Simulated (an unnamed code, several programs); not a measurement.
MgSiSb2, ordered on the zincblende lattice (R3m) with 4 atoms a cell, relaxed with r2SCAN in the unnamed code (plane waves, PAW): space group R3m (No. 160), trigonal; a = 4.403 Å, c = 22.018 Å in the conventional setting, 30.81 Å³ an atom. Mg has 4 Sb at 2.70–2.90 Å; Si has 4 Sb at 2.50–2.74 Å; Sb has 1 Si at 2.50 Å and 3 Mg at 2.70 Å; Sb has 3 Si at 2.74 Å and 1 Mg at 2.90 Å. The cell was then scaled with its shape and fractional coordinates held, which makes it stiffer than a relaxed compression. The structure was generated, not taken from experiment, and needn't be the ground state; spin polarisation is off.

```
V (Å³/atom)  E (meV/atom)
     28.962         17.69
     30.810          0.00
     31.735          3.79
     32.659         14.34
```

**Question.** Pass a cubic E = c₀ + c₁u + c₂u² + c₃u³, with u = V − 31.041 Å³, through these points.

**Answer.** c₀ = 0.24, c₁ = +2.110, c₂ = 4.505, c₃ = -0.2625 (meV and Å³).

**Question.** Where is the minimum, and what bulk modulus follows?

**Answer.** dE/du = 0 at u = -0.230, so V₀ = 30.81 Å³. B = V₀ d²E/dV² = 30.81 × (2c₂ + 6c₃u) = 30.81 × 9.372 = 289 meV/Å³, and 1 meV/Å³ is 0.16022 GPa: 46 GPa. A third-order Birch-Murnaghan fit to all five points gives 30.81 Å³ and 46 GPa.

**Question.** Predict the energy and the pressure at the withheld volume, 29.886 Å³.

**Answer.** With u = -1.155: E ≈ 4.22 meV and P = −dE/dV ≈ +1.50 GPa. The run gives 4.17 meV and, from its stress, +1.49 GPa.

Run times: 5 of the runs behind this (r2SCAN single point; inputs of 4 atoms) needed 12 to 14 s of wall time each (median 13 s), on 2 threads of Arm Neoverse V2. Launch command: `dft run input.yaml --threads 2 --pin off --max-ram 2764MiB --backend cpu --events-out ev --progress --plain --runs-dir out`. The hosts were shared, and the unnamed code was a development build.
